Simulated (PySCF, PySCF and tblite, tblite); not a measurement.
# C7H11F2+: a path driven as a shift of bonds, and NMR exchange, part 2 of 3

PySCF and tblite. Atoms count from 0.

## 9. Shieldings, saddle of leg 1: PBE0/pcSseg-1

The job: settings as JSON, then the geometry in Å.

```
{"job": {"kind": "nmr", "xc": "PBE0", "basis": "pcSseg-1", "pop": false}, "charge": 1, "multiplicity": 1}
C     -1.191570    -1.552543     0.333790
C     -0.635490    -0.272327    -0.261795
C     -1.639521     0.489842    -1.085670
C      0.039637     0.604255     0.794398
C      1.002145     1.668525     0.413764
C      1.551220     0.324534     0.825266
C      1.938736    -0.532551    -0.262792
F      2.251517    -1.770151    -0.069972
F      2.424337    -0.094347    -1.379759
H     -1.550791    -2.219681    -0.445331
H     -0.452726    -2.080306     0.932531
H     -2.037614    -1.308577     0.975222
H     -2.397131     0.917127    -0.426901
H     -2.147590    -0.161019    -1.792768
H     -1.177244     1.313591    -1.624396
H     -0.507424     0.719998     1.721035
H      1.114518     1.951145    -0.622845
H      1.141428     2.487784     1.102434
H      2.023005     0.118216     1.780096
H      0.250559    -0.603513    -0.906305
```

The program printed:

```text
coarse grid: 16600 points
cycle   1  E = -471.8908840297  dE =  1.776e+00  |g| = 8.658e-01  |ddm| = 3.866e+00
cycle   2  E = -471.3785703677  dE =  5.123e-01  |g| = 1.730e+00  |ddm| = 2.118e+00
cycle   3  E = -472.0513096687  dE = -6.727e-01  |g| = 2.016e-01  |ddm| = 1.594e+00
cycle   4  E = -472.0577421877  dE = -6.433e-03  |g| = 1.289e-01  |ddm| = 3.214e-01
cycle   5  E = -472.0610942588  dE = -3.352e-03  |g| = 1.833e-02  |ddm| = 1.055e-01
cycle   6  E = -472.0611722522  dE = -7.799e-05  |g| = 6.755e-03  |ddm| = 2.483e-02
cycle   7  E = -472.0611834056  dE = -1.115e-05  |g| = 1.412e-03  |ddm| = 6.899e-03
cycle   8  E = -472.0611837480  dE = -3.424e-07  |g| = 7.234e-04  |ddm| = 1.491e-03
final grid: 160760 points
cycle   9  E = -472.1265441759  dE = -6.134e-05  |g| = 9.502e-03  |ddm| = 4.218e-02
cycle  10  E = -472.1265298529  dE =  1.432e-05  |g| = 1.274e-02  |ddm| = 1.766e-02
cycle  11  E = -472.1265659656  dE = -3.611e-05  |g| = 1.845e-03  |ddm| = 1.050e-02
cycle  12  E = -472.1265665890  dE = -6.234e-07  |g| = 2.136e-04  |ddm| = 1.465e-03
cycle  13  E = -472.1265665968  dE = -7.815e-09  |g| = 9.983e-05  |ddm| = 2.250e-04
cycle  14  E = -472.1265665985  dE = -1.744e-09  |g| = 2.931e-05  |ddm| = 8.707e-05
cycle  15  E = -472.1265665987  dE = -1.370e-10  |g| = 9.136e-06  |ddm| = 2.476e-05
converged SCF energy = -472.1265665987

GIAO shielding tensors (ppm)
atom      isotropic    diamagn.    paramagn.     s11        s22        s33       span
  0 C      160.111     247.182     -87.071    144.955    151.252    184.126     39.171
  1 C       82.892     252.172    -169.280      9.192     82.887    156.598    147.406
  2 C      152.975     246.619     -93.644    126.088    152.184    180.654     54.566
  3 C      126.088     252.526    -126.438     74.475    134.581    169.208     94.732
  4 C      163.234     255.428     -92.194    140.293    163.445    185.965     45.671
  5 C      143.549     262.416    -118.867     69.255    144.044    217.349    148.094
  6 C      -17.487     251.255    -268.742   -124.653     32.430     39.761    164.413
  7 F       76.697     470.818    -394.121   -192.904    166.049    256.945    449.849
  8 F       35.383     471.183    -435.800   -250.070    101.376    254.844    504.914
  9 H       29.288      29.339      -0.051     25.683     26.614     35.568      9.885
 10 H       29.483      31.175      -1.692     25.074     28.748     34.628      9.554
 11 H       29.634      29.659      -0.024     25.942     27.370     35.592      9.650
 12 H       30.177      29.297       0.880     27.026     27.473     36.033      9.007
 13 H       29.865      28.875       0.990     25.083     27.667     36.844     11.761
 14 H       29.403      29.941      -0.538     24.499     29.661     34.049      9.551
 15 H       28.472      32.674      -4.201     24.201     27.024     34.191      9.990
 16 H       28.652      31.733      -3.081     25.051     25.949     34.955      9.904
 17 H       28.998      29.776      -0.777     23.807     24.446     38.742     14.936
 18 H       27.946      29.707      -1.761     22.331     24.372     37.135     14.805
 19 H       30.886      36.093      -5.207     25.358     31.653     35.647     10.288
```

It took 47 s on 1 thread of Arm Neoverse V1, shared host; peak memory 0.95 GiB.

This run: HOMO -13.71 eV, LUMO -8.70 eV.

The fields below are evaluated on a grid from the run's orbitals.

Frontier orbitals at PBE0/pcSseg-1, with the share of their density that lies nearest to each atom:

```
orbital  energy (eV)                                                 lies on
   HOMO       -13.71  C3, C5 about 18 % each; C1, C2 about 12 % each; C4 6 %
   LUMO        -8.70  C6 48 %; F7, F8 about 10 % each; C1, C3 about 6 % each
```

ELF in a plane through or near 6 of the atoms.

Ten even steps from ' ' (0.00) to '@' (1.00):
```
                                                        
                                                        
                                                        
              ..::----::..                              
            ..==##%%%%##==..          ....              
            ..**%%::++%%++..        ++@@@@%%++          
              ::**####**::        ..%%@@@@@@%%..        
              ----::::==::..++--  ..++@@@@@@##          
              --====..++--##@@@@==....----::            
              ..::--==::--@@@@@@**--..                  
                        ..++##******==**%%%%##..        
                ::----..    ..--**++==@@@@@@@@++..      
              ==%%@@@@%%    ..==##++::%%@@@@%%--        
            ..%%@@@@@@@@..  **@@@@@@##----::..          
              ++@@@@@@%%    ##@@@@@@##..                
                ..--::..    ::##%%%%--                  
                                ....                    
                                                        
                                                        
                                                        
```
The map spans 10.0 Å across and 9.8 Å up, centred on the molecule. Atoms in the plane (x, y in Å): C6 (-1.5, 1.0), F7 (-1.5, 2.3), H13 (2.4, -0.8), H14 (1.0, -1.9), H16 (-1.5, -1.6), H19 (0.2, 0.4).

On the surface of density 0.002 e/bohr³ the electrostatic potential runs from 3.53 to 6.24 V.

## 10. Shieldings, end: PBE0/pcSseg-1

The job: settings as JSON, then the geometry in Å.

```
{"job": {"kind": "nmr", "xc": "PBE0", "basis": "pcSseg-1", "pop": false}, "charge": 1, "multiplicity": 1}
C     -0.997502    -1.538197     0.025790
C     -0.704944    -0.142375    -0.516057
C     -2.019486     0.617048    -0.784888
C      0.034046     0.694690     0.473019
C      1.139954     1.572169     0.136174
C      1.575977     0.311355     0.913107
C      2.193948    -0.740263     0.284156
F      2.864545    -1.645437     0.907903
F      2.193596    -0.934060    -0.993063
H     -1.597571    -2.097251    -0.685630
H     -0.069903    -2.088984     0.191101
H     -1.541340    -1.491284     0.966118
H     -2.630594     0.673556     0.111708
H     -2.579062     0.082053    -1.546860
H     -1.820647     1.623070    -1.143172
H     -0.520883     0.897620     1.384498
H      1.464492     1.618185    -0.895935
H      1.293739     2.488849     0.690378
H      1.756429     0.381887     1.979490
H     -0.153763    -0.216788    -1.457517
```

The program printed:

```text
coarse grid: 16600 points
cycle   1  E = -471.9486230721  dE =  1.677e+00  |g| = 8.019e-01  |ddm| = 3.848e+00
cycle   2  E = -471.6940891541  dE =  2.545e-01  |g| = 1.376e+00  |ddm| = 1.615e+00
cycle   3  E = -472.0883972533  dE = -3.943e-01  |g| = 1.129e-01  |ddm| = 1.059e+00
cycle   4  E = -472.0896141656  dE = -1.217e-03  |g| = 9.682e-02  |ddm| = 1.971e-01
cycle   5  E = -472.0918019255  dE = -2.188e-03  |g| = 1.461e-02  |ddm| = 8.518e-02
cycle   6  E = -472.0918396748  dE = -3.775e-05  |g| = 5.566e-03  |ddm| = 1.386e-02
cycle   7  E = -472.0918467254  dE = -7.051e-06  |g| = 9.103e-04  |ddm| = 4.638e-03
final grid: 160760 points
cycle   8  E = -472.1584097988  dE = -7.056e-05  |g| = 8.931e-03  |ddm| = 4.756e-02
cycle   9  E = -472.1583987797  dE =  1.102e-05  |g| = 1.147e-02  |ddm| = 1.574e-02
cycle  10  E = -472.1584293027  dE = -3.052e-05  |g| = 1.847e-03  |ddm| = 9.515e-03
cycle  11  E = -472.1584299666  dE = -6.639e-07  |g| = 3.290e-04  |ddm| = 1.703e-03
cycle  12  E = -472.1584299886  dE = -2.198e-08  |g| = 1.289e-04  |ddm| = 3.521e-04
cycle  13  E = -472.1584299918  dE = -3.226e-09  |g| = 3.557e-05  |ddm| = 1.148e-04
cycle  14  E = -472.1584299921  dE = -2.379e-10  |g| = 1.098e-05  |ddm| = 3.291e-05
converged SCF energy = -472.1584299921

GIAO shielding tensors (ppm)
atom      isotropic    diamagn.    paramagn.     s11        s22        s33       span
  0 C      155.439     250.112     -94.673    127.482    155.211    183.622     56.140
  1 C      147.399     248.598    -101.199    136.894    147.596    157.707     20.813
  2 C      164.725     246.310     -81.585    149.565    156.386    188.223     38.658
  3 C       77.905     254.732    -176.827      3.570     83.338    146.806    143.236
  4 C      131.583     254.925    -123.342    107.350    129.360    158.038     50.688
  5 C      147.839     262.913    -115.074     92.531    159.406    191.581     99.050
  6 C      -16.554     251.630    -268.184   -145.806     47.589     48.555    194.361
  7 F       99.556     468.885    -369.329   -141.496    186.664    253.500    394.997
  8 F      135.263     473.800    -338.536    -71.660    193.025    284.425    356.085
  9 H       29.682      30.183      -0.500     25.090     27.007     36.951     11.861
 10 H       31.392      32.868      -1.476     26.212     31.473     36.491     10.279
 11 H       29.950      31.400      -1.451     26.930     27.544     35.375      8.444
 12 H       30.352      29.715       0.637     26.399     28.268     36.389      9.991
 13 H       29.621      28.641       0.980     25.043     26.738     37.081     12.038
 14 H       30.231      29.418       0.813     24.950     28.346     37.396     12.446
 15 H       26.636      33.361      -6.726     22.468     27.303     30.136      7.668
 16 H       27.816      31.291      -3.476     24.624     25.986     32.837      8.213
 17 H       27.738      29.192      -1.454     23.116     23.774     36.324     13.208
 18 H       28.200      30.331      -2.131     21.937     26.167     36.496     14.558
 19 H       29.547      34.160      -4.613     26.205     29.258     33.176      6.971
```

Wall time 37 s (1 thread of Arm Neoverse V1, shared host); peak memory 0.97 GiB.

In short: HOMO -13.70 eV, LUMO -7.94 eV.

## 11. The path in numbers

The job: settings as JSON, then the geometry in Å.

```
{"job": {"smiles": "C[C+](C)[C@@H]1C[C@@H]1C(F)F", "charge": 1, "mult": 1, "motion": "shift", "what": "hydride transfer across a cation", "atoms": [19, 6, 1], "drives": [{"terms": [["d", [19, 6], 1], ["d", [19, 1], -1]], "neg": true, "n": 14}], "study": "path", "level": {"kind": "nmr", "xc": "PBE0", "basis": "pcSseg-1"}, "fields": [80, 700, 800], "first": 5, "seed": 710, "kind": "path"}, "charge": 1, "multiplicity": 1}
C     -1.836530    -1.263838     0.860368
C     -0.967842    -0.296761     0.191802
C     -1.253440     0.018579    -1.198542
C      0.075911     0.282963     0.958957
C      0.699993     1.648829     0.616436
C      1.534853     0.460638     0.438135
C      1.962212    -0.086275    -0.915048
F      1.321022    -1.253845    -1.184694
F      3.271314    -0.362741    -0.864941
H     -2.603581    -1.668262     0.206111
H     -1.235224    -2.083014     1.266673
H     -2.310776    -0.814293     1.737509
H     -2.316569     0.250320    -1.309961
H     -1.117248    -0.890725    -1.796183
H     -0.653501     0.813345    -1.628766
H      0.050715     0.027850     2.012998
H      0.316753     2.165776    -0.250246
H      0.879172     2.293105     1.464762
H      2.275331     0.227822     1.197286
H      1.788467     0.596366    -1.762339
```

The program printed:

```text
stationary points (kcal/mol above the start)
  n  kind          group   xTB      DFT    lowest mode
  0  minimum      C1       0.00     0.00     -10.1
  1  saddle       C1      27.22    25.30    -261.6
  2  minimum      C1      14.27     5.54      63.5

GFN2-xTB energies: T/K, barrier G, reaction G (kcal/mol), k forward, k back (1/s)
 150.00    27.68    15.92   1.45e-28   2.26e-05
 200.00    27.87    16.00   1.45e-18      0.442
 250.00    28.07    16.07   1.52e-12        169
 298.15    28.25    16.12   1.21e-08   7.98e+03
 350.00    28.46    16.17   1.24e-05   1.56e+05
 400.00    28.65    16.21    0.00184   1.33e+06
 500.00    29.06    16.28       2.07   2.72e+07

PBE0/pcSseg-1 + D3(BJ) energies: T/K, barrier G, reaction G (kcal/mol), k forward, k back (1/s)
 150.00    25.77     7.19   8.99e-26   2.66e-15
 200.00    25.96     7.27    1.8e-16   1.58e-08
 250.00    26.15     7.34    7.2e-11   0.000187
 298.15    26.34     7.39   3.08e-07     0.0807
 350.00    26.54     7.44   0.000196       8.67
 400.00    26.74     7.48     0.0205        252
 500.00    27.14     7.55       14.3   2.86e+04
```

Barriers by level (kcal/mol; entropies in cal/(mol K)). Zero-point and thermal terms come from xTB in every row. ΔG‡ leaves symmetry out; the rate counts one path; effective ΔG‡, where given, is the barrier that would give that rate by Eyring's equation alone:

```
                 level    ΔE‡  with zero-point    ΔH‡   ΔS‡  ΔG‡ (298 K)  ΔE of reaction  k at 298 K (1/s)  effective ΔG‡
              GFN2-xTB  27.22            27.20  26.59  -5.6        28.25           14.27           1.2e-08          28.25
PBE0/pcSseg-1 + D3(BJ)  25.30            25.29  24.67  -5.6        26.34            5.53           3.1e-07          26.34
```

Sites that the driver pairs across this motion, and where their lines would merge (no couplings; faster rotations or exchange between molecules can average them sooner):

```
nucleus        sites: shielding (ppm)  proton frequency (MHz)  spread (Hz)  coalescence (K)  lines at 298 K
    19F     F7: 278.9; F7 (end): 99.6                     800       135013        not given               –
    19F    F8: 292.2; F8 (end): 135.3                     800       118172        not given               –
    13C   C1: -131.1; C1 (end): 147.4                     800        56025        not given               –
    13C     C6: 68.0; C6 (end): -16.6                     800        17009        not given               –
    13C     C3: 127.3; C3 (end): 77.9                     800         9937        not given               –
    13C    C5: 112.4; C5 (end): 147.8                     800         7140        not given               –
    13C    C2: 144.2; C2 (end): 164.7                     800         4128        not given               –
     1H  H19: 25.26; H19 (end): 29.55                     800         3431        not given               –
```

A dash: the driver gave no coalescence for this row (it judged the minor form too scarce).

Rows that set an atom against itself at the end compare its shielding in the two forms.

## 12. Shieldings, start: CAM-B3LYP/pcSseg-1

The job: settings as JSON, then the geometry in Å.

```
{"job": {"kind": "nmr", "xc": "CAM-B3LYP", "basis": "pcSseg-1", "pop": false}, "charge": 1, "multiplicity": 1}
C     -1.836530    -1.263838     0.860368
C     -0.967842    -0.296761     0.191802
C     -1.253440     0.018579    -1.198542
C      0.075911     0.282963     0.958957
C      0.699993     1.648829     0.616436
C      1.534853     0.460638     0.438135
C      1.962212    -0.086275    -0.915048
F      1.321022    -1.253845    -1.184694
F      3.271314    -0.362741    -0.864941
H     -2.603581    -1.668262     0.206111
H     -1.235224    -2.083014     1.266673
H     -2.310776    -0.814293     1.737509
H     -2.316569     0.250320    -1.309961
H     -1.117248    -0.890725    -1.796183
H     -0.653501     0.813345    -1.628766
H      0.050715     0.027850     2.012998
H      0.316753     2.165776    -0.250246
H      0.879172     2.293105     1.464762
H      2.275331     0.227822     1.197286
H      1.788467     0.596366    -1.762339
```

The program printed:

```text
coarse grid: 16600 points
cycle   1  E = -472.2743465753  dE =  1.863e+00  |g| = 8.109e-01  |ddm| = 3.824e+00
cycle   2  E = -472.2430918253  dE =  3.125e-02  |g| = 1.008e+00  |ddm| = 1.242e+00
cycle   3  E = -472.3996521196  dE = -1.566e-01  |g| = 5.941e-02  |ddm| = 6.010e-01
cycle   4  E = -472.4001264728  dE = -4.744e-04  |g| = 3.186e-02  |ddm| = 6.452e-02
cycle   5  E = -472.4003154033  dE = -1.889e-04  |g| = 7.368e-03  |ddm| = 3.082e-02
cycle   6  E = -472.4003268997  dE = -1.150e-05  |g| = 2.445e-03  |ddm| = 7.751e-03
cycle   7  E = -472.4003283302  dE = -1.431e-06  |g| = 4.771e-04  |ddm| = 2.470e-03
final grid: 160760 points
cycle   8  E = -472.4825826085  dE = -4.854e-05  |g| = 5.902e-03  |ddm| = 2.563e-02
cycle   9  E = -472.4825827892  dE = -1.807e-07  |g| = 6.386e-03  |ddm| = 8.245e-03
cycle  10  E = -472.4825895188  dE = -6.730e-06  |g| = 6.651e-04  |ddm| = 3.770e-03
cycle  11  E = -472.4825895919  dE = -7.310e-08  |g| = 2.090e-04  |ddm| = 5.665e-04
cycle  12  E = -472.4825896016  dE = -9.624e-09  |g| = 4.080e-05  |ddm| = 2.502e-04
cycle  13  E = -472.4825896020  dE = -4.151e-10  |g| = 1.616e-05  |ddm| = 5.452e-05
converged SCF energy = -472.4825896020

GIAO shielding tensors (ppm)
atom      isotropic    diamagn.    paramagn.     s11        s22        s33       span
  0 C      138.514     248.116    -109.602     98.946    144.144    172.451     73.505
  1 C     -145.322     263.701    -409.023   -321.167   -273.285    158.485    479.652
  2 C      142.857     250.861    -108.003    102.914    159.608    166.051     63.137
  3 C      127.296     257.458    -130.162     50.686    147.351    183.853    133.168
  4 C      136.931     254.822    -117.891    111.784    134.710    164.299     52.515
  5 C      112.562     256.407    -143.846     69.475    124.466    143.744     74.270
  6 C       64.139     238.865    -174.726     47.734     65.481     79.201     31.467
  7 F      283.281     478.798    -195.517    165.952    321.517    362.374    196.422
  8 F      294.726     467.820    -173.094    206.321    318.423    359.434    153.112
  9 H       28.160      28.323      -0.162     24.322     27.910     32.250      7.928
 10 H       27.792      28.546      -0.754     24.301     27.088     31.989      7.688
 11 H       27.809      27.306       0.504     24.148     26.787     32.494      8.346
 12 H       28.124      27.870       0.254     24.133     26.612     33.628      9.494
 13 H       27.877      29.055      -1.178     24.181     27.456     31.994      7.812
 14 H       28.909      32.478      -3.569     25.007     30.363     31.356      6.349
 15 H       28.098      34.332      -6.234     21.942     27.821     34.531     12.589
 16 H       28.341      32.292      -3.951     24.298     27.592     33.133      8.834
 17 H       28.285      29.627      -1.342     23.642     24.446     36.767     13.125
 18 H       27.213      30.900      -3.688     22.421     26.649     32.567     10.146
 19 H       25.326      28.177      -2.851     22.918     25.187     27.872      4.953
```

Run time: 52 s. Hardware: 1 thread of Arm Neoverse V1, shared host; peak memory 1.1 GiB.

Key values: HOMO -15.37 eV, LUMO -6.93 eV.

## 13. Single-point energy, saddle of leg 1: CAM-B3LYP/pcSseg-1

The job: settings as JSON, then the geometry in Å.

```
{"job": {"kind": "sp", "xc": "CAM-B3LYP", "basis": "pcSseg-1", "pop": false}, "charge": 1, "multiplicity": 1}
C     -1.191570    -1.552543     0.333790
C     -0.635490    -0.272327    -0.261795
C     -1.639521     0.489842    -1.085670
C      0.039637     0.604255     0.794398
C      1.002145     1.668525     0.413764
C      1.551220     0.324534     0.825266
C      1.938736    -0.532551    -0.262792
F      2.251517    -1.770151    -0.069972
F      2.424337    -0.094347    -1.379759
H     -1.550791    -2.219681    -0.445331
H     -0.452726    -2.080306     0.932531
H     -2.037614    -1.308577     0.975222
H     -2.397131     0.917127    -0.426901
H     -2.147590    -0.161019    -1.792768
H     -1.177244     1.313591    -1.624396
H     -0.507424     0.719998     1.721035
H      1.114518     1.951145    -0.622845
H      1.141428     2.487784     1.102434
H      2.023005     0.118216     1.780096
H      0.250559    -0.603513    -0.906305
```

The program printed:

```text
coarse grid: 16600 points
cycle   1  E = -472.1716550560  dE =  2.081e+00  |g| = 9.107e-01  |ddm| = 3.830e+00
cycle   2  E = -472.0562138076  dE =  1.154e-01  |g| = 1.294e+00  |ddm| = 1.624e+00
cycle   3  E = -472.3551340683  dE = -2.989e-01  |g| = 7.668e-02  |ddm| = 8.512e-01
cycle   4  E = -472.3559257768  dE = -7.917e-04  |g| = 4.437e-02  |ddm| = 7.983e-02
cycle   5  E = -472.3562778643  dE = -3.521e-04  |g| = 5.893e-03  |ddm| = 3.581e-02
cycle   6  E = -472.3562873361  dE = -9.472e-06  |g| = 2.080e-03  |ddm| = 8.019e-03
final grid: 160760 points
cycle   7  E = -472.4365621940  dE = -4.742e-05  |g| = 6.736e-03  |ddm| = 2.467e-02
cycle   8  E = -472.4365604102  dE =  1.784e-06  |g| = 7.951e-03  |ddm| = 9.721e-03
cycle   9  E = -472.4365717626  dE = -1.135e-05  |g| = 9.114e-04  |ddm| = 4.954e-03
cycle  10  E = -472.4365719001  dE = -1.376e-07  |g| = 2.221e-04  |ddm| = 6.176e-04
cycle  11  E = -472.4365719131  dE = -1.295e-08  |g| = 9.629e-05  |ddm| = 2.901e-04
cycle  12  E = -472.4365719153  dE = -2.215e-09  |g| = 1.910e-05  |ddm| = 9.765e-05
cycle  13  E = -472.4365719157  dE = -3.628e-10  |g| = 1.212e-05  |ddm| = 5.536e-05
converged SCF energy = -472.4365719157
```

Run time: 24 s. Hardware: 1 thread of Arm Neoverse V1, shared host; peak memory 0.87 GiB.

Key values: HOMO -15.09 eV, LUMO -7.61 eV.

(Part 2 of 3 ends here.)
